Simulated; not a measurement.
# HgTe (rocksalt type): Wannier functions and tight-binding models

Where do the localised orbitals of HgTe (rocksalt type) sit, how far are they spread, and how do the settings change that? Plan: PBE, anion s p, 6×6×6; PBE, anion s p, 4×4×4; PBE, anion p, 6×6×6; PBE, all s p, disentangled, 6×6×6; PBE, metal d and anion p, 6×6×6; PBE, metal d, 6×6×6; r2SCAN, anion s p, 6×6×6; r2SCAN, metal d, 6×6×6 (level, trial orbitals, Wannier mesh).

Program: an electronic-structure code. Level of theory: plane waves, PAW. These are calculated values, not measurements.

3 further runs of the same task are left out: 3 that didn't finish.

**1. Starting point**

Symmetry: Fm-3m, No. 225, cubic system. The conventional cell has a = 6.087 Å, b = 6.087 Å, c = 6.087 Å, α = 90.00°, β = 90.00°, γ = 90.00°. Hg (site symmetry m-3m) is surrounded by 6 Te at 3.04 Å. Te (site symmetry m-3m) has 6 Hg at 3.04 Å as nearest neighbours.

As a file:

```
Hg Te
1.0
     0.00000    3.04345    3.04345
     3.04345    0.00000    3.04345
     3.04345    3.04345    0.00000
Hg Te
1 1
Cartesian
  0.0000 0.0000 0.0000
  3.0435 3.0435 3.0435
```

Cell and atoms come from an earlier r2SCAN relaxation. No run includes spin-orbit coupling, which matters for Hg, Te.

**2. PBE, anion s p, 6×6×6**

The input, input.yaml:

```yaml
crystal:
  lattice:
    - [0.0, 3.0434522825, 3.0434522825]
    - [3.0434522825, 0.0, 3.0434522825]
    - [3.0434522825, 3.0434522825, 0.0]
  atoms:
    - { symbol: Hg, position: [0.0, 0.0, 0.0] }
    - { symbol: Te, position: [0.5, 0.5, 0.5] }
kpoints:
  mp_grid: { grid: [6, 6, 6] }
  band_path:
    path:
      - [[0.0, 0.0, 0.0], [0.5, 9.129665274031e-35, 0.5], [0.625, 0.25, 0.625]]
      - [[0.375, 0.375, 0.75], [0.0, 0.0, 0.0], [0.5, 0.5, 0.5], [0.5, 0.25, 0.75], [0.5, 9.129665274031e-35, 0.5]]
    npoints: 10
hamiltonian:
  xc: pbe
scf:
  occupations: { method: fermi_dirac, width: 0.02 }
  n_extra_bands: 6
output:
  forces: false
  stress: false
  eigenvalues: true
  wannier:
    kmesh: [6, 6, 6]
    projections: [{ species: Te, l: s, shell: 5 }, { species: Te, l: p, shell: 5 }]
    minimise: true
    write_hr: true
    conv_tol: 1.0e-08
    max_iter: 3000
```

The run is started by

```sh
$ dft run input.yaml --threads 4 --pin off --max-ram 3686MiB --backend cpu --events-out ev --progress --plain --runs-dir out
```

The program printed:

```text
Warning: RAYON_NUM_THREADS=4 ignored (pool sized by the plan → 4); use --threads N
scf.n_extra_bands = 6 over 18 filled bands (N_el = 36.0): the run solves 24 bands
Engine: dft, aarch64-unknown-linux-gnu
Pseudopotentials: kind: paw
Pseudopotential: Hg, paw, valence charge 20, recommended cutoff 420 eV (normal), Hg.paw
Pseudopotential: Te, paw, valence charge 16, recommended cutoff 420 eV (normal), Te.paw
Functional definition: PBE
  parameter kappa = 0.804
  parameter beta = 0.06672455060314922
  exchange = pbe_x(kappa = kappa, mu = beta*pi^2/3)
  correlation = pbe_c(beta = beta)
Crystal: 2 atoms, lattice volume = 56.381 Å³
Basis set: ecut = 420 eV, 1067 PW (Γ)
Bands: 24, of which v1, the nominal top of the filled ones, is band 18 counted from 1 (17 counted from 0)
Symmetry: 48 space group operations
Space group: Fm-3m (ITA 225), of the structure as read, at distance tolerance 3.8e-5 Å
k-points: 16 of 216
Non-local potential: Hg, projectors of the file, l = 0: 3, l = 1: 2, l = 2: 2, l = 3: 1
Non-local potential: Te, projectors of the file, l = 0: 2, l = 1: 2, l = 2: 2, l = 3: 2
PAW form: soft (Blöchl's): semilocal exchange-correlation on the pseudo side does not see the compensation charge
PAW one-centre angular grid: Hg, 590 points (default); XC on 64 Gauss nodes
PAW one-centre angular grid: Te, 590 points (default); XC on 64 Gauss nodes
Initial density: superposition of atomic densities (neutral atoms: chi_scale 0, normalization atom), corrected by the library's trained network
Initial wavefunctions: pseudopotential atomic-orbital guess
Functional: x = pbe(κ = 0.804, μ = 0.2195149727645171), c = pbe(β = 0.06672455060314922)
SCF iter   1: F=—  HF=-20793.479130 eV  |F-HF|=—  |Δ(HF+E_count)|=         —  Δρ=1.57e-3  dr2=2.39e-3  ethr=1.77e-3  ⟨swp⟩=6.4  Hψ=1864  notcnv=0
preconditioner: auto → LDOS  [insulator: Δε(μ)=0.129 eV  Ē_g=12.136 eV  σ=0.020 eV  W_gap=0.59  n_scr=14 (ndim 8)  ℏωp=21.0 eV  f_vac=0.026  D(μ)=2.81/eV (n_scr^D=26)  ε∞_Penn≈4.0  β→1.0]
SCF iter   2: F=—  HF=-20793.478617 eV  |F-HF|=—  |Δ(HF+E_count)|=   5.14e-4  Δρ=1.07e-3  dr2=6.58e-4  ethr=6.63e-6  ⟨swp⟩=2.6  Hψ=871  notcnv=0  defer=22
SCF iter   3: F=—  HF=-20793.478540 eV  |F-HF|=—  |Δ(HF+E_count)|=   7.68e-5  Δρ=4.29e-4  dr2=2.04e-4  ethr=1.83e-6  ⟨swp⟩=2.7  Hψ=661  notcnv=0  defer=22
SCF iter   4: F=—  HF=-20793.478474 eV  |F-HF|=—  |Δ(HF+E_count)|=   6.57e-5  Δρ=1.32e-4  dr2=1.01e-5  ethr=5.66e-7  ⟨swp⟩=2.2  Hψ=523  notcnv=0  defer=22
SCF iter   5: F=—  HF=-20793.478473 eV  |F-HF|=—  |Δ(HF+E_count)|=   1.07e-6  Δρ=3.39e-5  dr2=7.02e-7  ethr=2.79e-8  ⟨swp⟩=2.0  Hψ=587  notcnv=0  defer=22
SCF iter   6: F=-20793.478473 eV  HF=-20793.478473 eV  |F-HF|=1.04e-8  |Δ(HF+E_count)|=   2.11e-7  Δρ=8.07e-6  dr2=4.20e-8  ethr=2.78e-10  ⟨swp⟩=7.1  Hψ=1631  notcnv=0
SCF 1 converged in 6 iterations: F = -20793.478473 eV  dr2 = 4.20e-8
NSCF: frozen V_eff on 62 k-points
NSCF: frozen V_eff on 19 k-points
WARN: eigensolver did not converge (k=12): 1 band(s) unlocked after 20 sweeps at ethr=1.77e-12 eV (storage-precision floor; scheduled 1.00e-12 eV) (lowest unlocked band 23, counted from 0; max residual 7.64e-5 eV among the unlocked bands, 7.64e-5 eV over every band; other slots of this pass that fall short are told together in one closing line; warning suppressed until the next SCF loop or pass starts)
the Wannier pass solved 19 of the 216 points of its mesh, and has the states at the others by symmetry: states obtained by the crystal's operations at points that were solved too leave a residual of 2.09e-13 eV (read by the count's bands and the next), within 4.17e-6 eV
NSCF: frozen V_eff on 19 k-points
the Wannier pass solved 19 of the 216 points of its mesh, and has the states at the others by symmetry: states obtained by the crystal's operations at points that were solved too leave a residual of 3.09e-13 eV (read by the count's bands and the next), within 4.17e-6 eV
SCF converged after 6 iterations
Free energy (F): -20793.478473 eV
Harris-Foulkes:  -20793.478473 eV  (|F-HF|=1.04e-8)
Internal energy: -20793.475173 eV  (E = F + TS)
E sigma→0 (E₀):  -20793.476823 eV
Entropy (-TS):   -0.003300 eV (-1.650 meV/atom)
Fermi energy:    11.320136 eV
--- Per-component energies (eV) ---
  E_band       = -675.307591
  E_kinetic    = 783.718565
  E_local      = -3977.319500  (includes V_loc(G=0)·N_el)
  E_nonlocal   = -237.960714
  E_hartree    = 1971.755950
  E_xc         = -344.646320
  E_vxc        = -366.375571  (∫ρ·V_xc dr)
  E_paw        = -14606.492099  (= ΣΔE_a)
  E_vpaw       = -820.868729  (= ΣTr[D̂ρ^β])
  E_aug_tail   = 0.000761  (compensation charges beyond the density's cutoff)
  E_ewald      = -4382.531815
  E_smearing   = -0.003300  (= −TS)
  E_closure    = -0.000000  (closes the sum)
  Σ components = -20793.478473   (vs F -20793.478473, Δ=0.00e0)
--- Band table (eV; the first three rows and the last of 16) ---
  k-point 0: bands = ["-103.4610", "-51.9089", "-51.9089", "-51.9089", "-25.4668", "-25.4668", "-25.4662", "-25.4662", "-25.4662", "-0.8579", "4.5171", "4.5171", "4.5756", "4.5756", "4.5756", "10.3055", "10.4905", "10.4905", "10.4905", "18.9373", "18.9373", "18.9373", "19.0059", "19.0059"]
  k-point 1: bands = ["-103.4610", "-51.9090", "-51.9089", "-51.9089", "-25.4667", "-25.4667", "-25.4661", "-25.4659", "-25.4659", "-0.6200", "4.4270", "4.4270", "4.5396", "4.6133", "4.6133", "8.0923", "10.7086", "10.7086", "12.5520", "16.8178", "17.5068", "17.5068", "18.8731", "19.5967"]
  k-point 2: bands = ["-103.4610", "-51.9092", "-51.9089", "-51.9089", "-25.4667", "-25.4667", "-25.4658", "-25.4652", "-25.4652", "-0.0267", "4.2502", "4.2502", "4.3493", "4.7006", "4.7006", "6.3073", "11.1980", "11.1980", "13.7351", "15.3266", "15.8869", "15.8869", "19.7878", "20.8893"]
  k-point 15: bands = ["-103.4610", "-51.9092", "-51.9091", "-51.9091", "-25.4672", "-25.4661", "-25.4660", "-25.4649", "-25.4643", "0.3011", "4.3907", "4.4861", "4.6634", "4.8217", "5.2948", "7.0862", "7.4351", "8.4066", "11.9060", "16.9936", "17.2419", "19.2076", "21.1266", "22.5898"]
Wannier search: line search 1 of at most 3000: gauge-dependent spread (as the search counts it) 2.1886454 Å², largest recent change 4.2e-1 Å² and fall left 1.4e-3 Å² against conv_tol 1.0e-8 Å², 0 stops escaped
```

It took 2.9 s on 4 threads of Arm Neoverse V1, shared host; peak memory 0.38 GiB.

The eigensolver's warning concerns residuals under 0.0001 eV, too small to move the results.

wannier.win names the bands that the functions span: 10, combinations of 16-19 (counted from 1; 18 are filled by count, though the bands overlap). Combinations are drawn from entangled bands, so such a model needn't follow any one band.

The head of wannier.spreads.toml:

```toml
omega_i_ang2 = 14.085093441307876
omega_d_ang2 = 0.008715447650790851
omega_od_ang2 = 1.258317579884806
omega_total_ang2 = 15.352126468843473
least_projectability = 0.5925531203943866
b_vectors_match_mmn = true
n_iter = 31
converged = true
rejected_fitted_steps = 0
```

The functions (centres in Å, on-site energies from the highest level of the last filled band):

| n | x | y | z | spread (Å²) | on-site (eV) | nearest atoms | distance (Å) |
| --- | --- | --- | --- | --- | --- | --- | --- |
| 1 | 2.744 | 3.342 | 3.342 | 3.838 | -4.848 | Te2 | 0.52 |
| 2 | 3.342 | 2.744 | 3.342 | 3.838 | -4.848 | Te2 | 0.52 |
| 3 | 2.744 | 2.744 | 2.744 | 3.838 | -4.848 | Te2 | 0.52 |
| 4 | 3.342 | 3.342 | 2.744 | 3.838 | -4.848 | Te2 | 0.52 |

The largest hoppings ⟨m, 0|H|n, R⟩, one of each Hermitian pair (signs follow the phases of the functions):

| m | n | R | distance (Å) | t (eV) |
| --- | --- | --- | --- | --- |
| 3 | 4 | 0 0 0 | 0.85 | -2.162 |
| 2 | 3 | 0 0 0 | 0.85 | -2.162 |
| 1 | 3 | 0 0 0 | 0.85 | -2.162 |
| 2 | 4 | 0 0 0 | 0.85 | -2.162 |
| 1 | 4 | 0 0 0 | 0.85 | -2.162 |
| 1 | 2 | 0 0 0 | 0.85 | -2.162 |
| 1 | 3 | 1 0 0 | 3.46 | -0.491 |
| 2 | 3 | 0 1 0 | 3.46 | -0.491 |
| 1 | 2 | 1 -1 0 | 3.46 | -0.491 |
| 1 | 4 | 1 0 -1 | 3.46 | -0.491 |
| 2 | 4 | 0 1 -1 | 3.46 | -0.491 |
| 4 | 3 | 0 0 1 | 3.46 | -0.491 |
| 3 | 3 | 0 0 1 | 4.30 | 0.348 |
| 2 | 2 | 0 1 0 | 4.30 | 0.348 |

Interpolated bands at the corners of the path, eV from the highest level of the last filled band:

```
point      e1     e2     e3     e4
    Γ  -12.35  -1.01  -1.01  -1.01
    X  -11.31  -4.57  -2.57  -2.57
    U  -11.18  -4.55  -3.97  -1.65
    K  -11.18  -4.55  -3.97  -1.65
    Γ  -12.35  -1.01  -1.01  -1.01
    L  -11.12  -5.79   0.00   0.00
    W  -11.16  -3.59  -3.47  -2.78
    X  -11.31  -4.57  -2.57  -2.57
```

Along the path each interpolated band stays within 0.01, 0.77, 0.67, 0.80 eV of the nearest computed level, from the lowest band up.

**3. PBE, anion s p, 4×4×4**

Edit input.yaml of step 2 so:

```diff
@@ -25,3 +25,3 @@
   wannier:
-    kmesh: [6, 6, 6]
+    kmesh: [4, 4, 4]
     projections: [{ species: Te, l: s, shell: 5 }, { species: Te, l: p, shell: 5 }]
```

The run is started by

```sh
$ dft run input.yaml --threads 4 --pin off --max-ram 3686MiB --backend cpu --events-out ev --progress --plain --runs-dir out
```

The program printed:

```text
Warning: RAYON_NUM_THREADS=4 ignored (pool sized by the plan → 4); use --threads N
scf.n_extra_bands = 6 over 18 filled bands (N_el = 36.0): the run solves 24 bands
[... 9 set-up lines as earlier in the session ...]
Crystal: 2 atoms, lattice volume = 56.381 Å³
Basis set: ecut = 420 eV, 1067 PW (Γ)
Bands: 24, of which v1, the nominal top of the filled ones, is band 18 counted from 1 (17 counted from 0)
[... 2 set-up lines as earlier in the session ...]
k-points: 16 of 216
[... 8 set-up lines as earlier in the session ...]
SCF iter   1: F=—  HF=-20793.479130 eV  |F-HF|=—  |Δ(HF+E_count)|=         —  Δρ=1.57e-3  dr2=2.39e-3  ethr=1.77e-3  ⟨swp⟩=6.4  Hψ=1864  notcnv=0
preconditioner: auto → LDOS  [insulator: Δε(μ)=0.129 eV  Ē_g=12.136 eV  σ=0.020 eV  W_gap=0.59  n_scr=14 (ndim 8)  ℏωp=21.0 eV  f_vac=0.026  D(μ)=2.81/eV (n_scr^D=26)  ε∞_Penn≈4.0  β→1.0]
SCF iter   2: F=—  HF=-20793.478617 eV  |F-HF|=—  |Δ(HF+E_count)|=   5.14e-4  Δρ=1.07e-3  dr2=6.58e-4  ethr=6.63e-6  ⟨swp⟩=2.6  Hψ=871  notcnv=0  defer=22
SCF iter   3: F=—  HF=-20793.478540 eV  |F-HF|=—  |Δ(HF+E_count)|=   7.68e-5  Δρ=4.29e-4  dr2=2.04e-4  ethr=1.83e-6  ⟨swp⟩=2.7  Hψ=661  notcnv=0  defer=22
SCF iter   4: F=—  HF=-20793.478474 eV  |F-HF|=—  |Δ(HF+E_count)|=   6.57e-5  Δρ=1.32e-4  dr2=1.01e-5  ethr=5.66e-7  ⟨swp⟩=2.2  Hψ=523  notcnv=0  defer=22
SCF iter   5: F=—  HF=-20793.478473 eV  |F-HF|=—  |Δ(HF+E_count)|=   1.07e-6  Δρ=3.39e-5  dr2=7.02e-7  ethr=2.79e-8  ⟨swp⟩=2.0  Hψ=587  notcnv=0  defer=22
SCF iter   6: F=-20793.478473 eV  HF=-20793.478473 eV  |F-HF|=1.04e-8  |Δ(HF+E_count)|=   2.11e-7  Δρ=8.07e-6  dr2=4.20e-8  ethr=2.78e-10  ⟨swp⟩=7.1  Hψ=1631  notcnv=0
SCF 1 converged in 6 iterations: F = -20793.478473 eV  dr2 = 4.20e-8
NSCF: frozen V_eff on 62 k-points
NSCF: frozen V_eff on 11 k-points
WARN: eigensolver did not converge (k=6): 1 band(s) unlocked after 20 sweeps at ethr=1.77e-12 eV (storage-precision floor; scheduled 1.00e-12 eV) (lowest unlocked band 23, counted from 0; max residual 8.13e-6 eV among the unlocked bands, 8.13e-6 eV over every band; other slots of this pass that fall short are told together in one closing line; warning suppressed until the next SCF loop or pass starts)
WARN: eigensolver did not converge in 2 slots of this pass, the one above among them; of largest residual over every band (k=6): 1 band(s) unlocked (lowest unlocked band 23, counted from 0; max residual 8.13e-6 eV among the unlocked bands, 8.13e-6 eV over every band); of lowest unlocked band (k=6): band 23
the Wannier pass solved 11 of the 64 points of its mesh, and has the states at the others by symmetry: states obtained by the crystal's operations at points that were solved too leave a residual of 3.46e-13 eV (read by the count's bands and the next), within 6.67e-6 eV
NSCF: frozen V_eff on 11 k-points
the Wannier pass solved 11 of the 64 points of its mesh, and has the states at the others by symmetry: states obtained by the crystal's operations at points that were solved too leave a residual of 3.56e-13 eV (read by the count's bands and the next), within 6.67e-6 eV
SCF converged after 6 iterations
Free energy (F): -20793.478473 eV
Harris-Foulkes:  -20793.478473 eV  (|F-HF|=1.04e-8)
Internal energy: -20793.475173 eV  (E = F + TS)
E sigma→0 (E₀):  -20793.476823 eV
Entropy (-TS):   -0.003300 eV (-1.650 meV/atom)
Fermi energy:    11.320136 eV
--- Per-component energies (eV) ---
  E_band       = -675.307591
  E_kinetic    = 783.718565
  E_local      = -3977.319500  (includes V_loc(G=0)·N_el)
  E_nonlocal   = -237.960714
  E_hartree    = 1971.755950
  E_xc         = -344.646320
  E_vxc        = -366.375571  (∫ρ·V_xc dr)
  E_paw        = -14606.492099  (= ΣΔE_a)
  E_vpaw       = -820.868729  (= ΣTr[D̂ρ^β])
  E_aug_tail   = 0.000761  (compensation charges beyond the density's cutoff)
  E_ewald      = -4382.531815
  E_smearing   = -0.003300  (= −TS)
  E_closure    = -0.000000  (closes the sum)
  Σ components = -20793.478473   (vs F -20793.478473, Δ=0.00e0)
--- Band table (eV; the first three rows and the last of 16) ---
  k-point 0: bands = ["-103.4610", "-51.9089", "-51.9089", "-51.9089", "-25.4668", "-25.4668", "-25.4662", "-25.4662", "-25.4662", "-0.8579", "4.5171", "4.5171", "4.5756", "4.5756", "4.5756", "10.3055", "10.4905", "10.4905", "10.4905", "18.9373", "18.9373", "18.9373", "19.0059", "19.0059"]
  k-point 1: bands = ["-103.4610", "-51.9090", "-51.9089", "-51.9089", "-25.4667", "-25.4667", "-25.4661", "-25.4659", "-25.4659", "-0.6200", "4.4270", "4.4270", "4.5396", "4.6133", "4.6133", "8.0923", "10.7086", "10.7086", "12.5520", "16.8178", "17.5068", "17.5068", "18.8731", "19.5967"]
  k-point 2: bands = ["-103.4610", "-51.9092", "-51.9089", "-51.9089", "-25.4667", "-25.4667", "-25.4658", "-25.4652", "-25.4652", "-0.0267", "4.2502", "4.2502", "4.3493", "4.7006", "4.7006", "6.3073", "11.1980", "11.1980", "13.7351", "15.3266", "15.8869", "15.8869", "19.7878", "20.8893"]
  k-point 15: bands = ["-103.4610", "-51.9092", "-51.9091", "-51.9091", "-25.4672", "-25.4661", "-25.4660", "-25.4649", "-25.4643", "0.3011", "4.3907", "4.4861", "4.6634", "4.8217", "5.2948", "7.0862", "7.4351", "8.4066", "11.9060", "16.9936", "17.2419", "19.2076", "21.1266", "22.5898"]
Wannier search: line search 1 of at most 3000: gauge-dependent spread (as the search counts it) 2.1482326 Å², largest recent change 2.5e-1 Å² and fall left 1.0e-3 Å² against conv_tol 1.0e-8 Å², 0 stops escaped
```

Run time: 1.9 s. Hardware: 4 threads of Arm Neoverse V1, shared host; peak memory 0.31 GiB.

The eigensolver's warning concerns residuals under 0.0001 eV, too small to move the results.

wannier.win names the bands that the functions span: 10, combinations of 16-19 (counted from 1; 18 are filled by count, though the bands overlap). Combinations are drawn from entangled bands, so such a model needn't follow any one band.

The head of wannier.spreads.toml:

```toml
omega_i_ang2 = 12.024084359281076
omega_d_ang2 = 0.010314887638853
omega_od_ang2 = 1.229565195240396
omega_total_ang2 = 13.263964442160326
least_projectability = 0.5925531204885776
b_vectors_match_mmn = true
n_iter = 27
converged = true
rejected_fitted_steps = 0
```

The functions (centres in Å, on-site energies from the highest level of the last filled band):

```csv
n,x,y,z,spread (Å²),on-site (eV),nearest atoms,distance (Å)
1,2.725,3.362,3.362,3.316,-4.835,Te2,0.55
2,3.362,3.362,2.725,3.316,-4.835,Te2,0.55
3,2.725,2.725,2.725,3.316,-4.835,Te2,0.55
4,3.362,2.725,3.362,3.316,-4.835,Te2,0.55
```

Along the path each interpolated band stays within 0.03, 0.72, 0.85, 1.04 eV of the nearest computed level, from the lowest band up.

Misses of an eV or more mean that the model does not follow those bands.

(Part 1 of 4 ends here.)
